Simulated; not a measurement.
# C2H6BN: the cost of one run

All numbers are computed with the Python package of the program. Level of theory: B3LYP+D3(BJ)/6-31G.

### 1 Starting point

Bond lengths: C1–N2 1.424 Å, N2–B3 1.592 Å, N2–C4 1.438 Å, B3–C4 1.645 Å, C1–H5 1.117 Å, C1–H6 1.109 Å, C1–H7 1.157 Å, B3–H8 1.122 Å, C4–H9 1.180 Å, C4–H10 1.041 Å. Angles (14 of 18 angles, heavy atoms first): C1–N2–B3 109.5°, C1–N2–C4 112.3°, B3–N2–C4 65.5°, N2–B3–C4 52.7°, N2–C4–B3 61.8°, N2–C1–H5 116.9°, N2–C1–H6 113.3°, N2–C1–H7 108.1°, N2–B3–H8 153.6°, C4–B3–H8 153.6°, N2–C4–H9 113.3°, N2–C4–H10 117.5°, B3–C4–H9 110.3°, B3–C4–H10 115.8°.

The script reads c2h6bn.xyz:

```xyz
10

C    -0.36610    1.09650    0.37120
N     0.50000    0.34840   -0.47580
B    -0.27390   -0.92560   -1.03480
C     0.90000   -0.89890    0.11710
H    -1.18820    0.53510    0.87690
H     0.17440    1.71510    1.11600
H    -0.90740    1.88770   -0.27640
H    -1.00830   -1.43880   -1.70990
H     0.43080   -1.07920    1.18490
H     1.82180   -1.29150   -0.16620
```

### 2 The script

tae.py

```python
"""Energy to split C2H6BN into its atoms."""

from collections import Counter

import dft as az


def energy(molecule, charge=0, unpaired=0):
    calc = molecule.calculation().basis(gaussian="6-31G").functional("b3lyp", dispersion="d3bj")
    if charge:
        calc = calc.charge(charge)
    if unpaired:
        calc = calc.spin("collinear", total=unpaired)
    report = calc.run().report
    if report["published_state_doubts"]:
        print("  doubts:", report["published_state_doubts"])
    return report["free_energy_ev"]

molecule = az.Crystal.molecule_from_extxyz("c2h6bn.xyz")

# Hund ground states
unpaired = {"C": 2, "N": 3, "B": 1, "H": 1}
counts = Counter(site.symbol for site in molecule.cartesian_sites)
atom_energy = {s: energy(az.Crystal.molecule().atom(s, (0, 0, 0)), 0, unpaired[s]) for s in counts}
whole = energy(molecule, 0, 0)
for s, e in atom_energy.items():
    print(f"{s:2s} x{counts[s]}  {e:14.5f} eV")
print(f"C2H6BN: {whole:.5f} eV")
split = sum(counts[s] * e for s, e in atom_energy.items()) - whole
print(f"atomisation energy (no zero-point term): {split:.3f} eV, {split / sum(counts.values()):.3f} eV an atom")
```

### 3 What the engine is handed

The package turns the script's settings into the engine's input (first run):

```yaml
crystal:
  periodic: [false, false, false]
  atoms:
    - { symbol: C, position_ang: [0.0, 0.0, 0.0] }
basis:
  gaussian:
    orbitals: "6-31G"
hamiltonian:
  xc: b3lyp
  dispersion: d3bj
magnetization:
  spin_polarized: true
  initial_magnetization: 2.0
```

### 4 The run

Run with:

```bash
$ python tae.py
```

Q: Estimate wall time and peak memory on 1 thread of Arm Neoverse V1, shared host.

About 2.1 s, with a peak of 0.16 GiB.
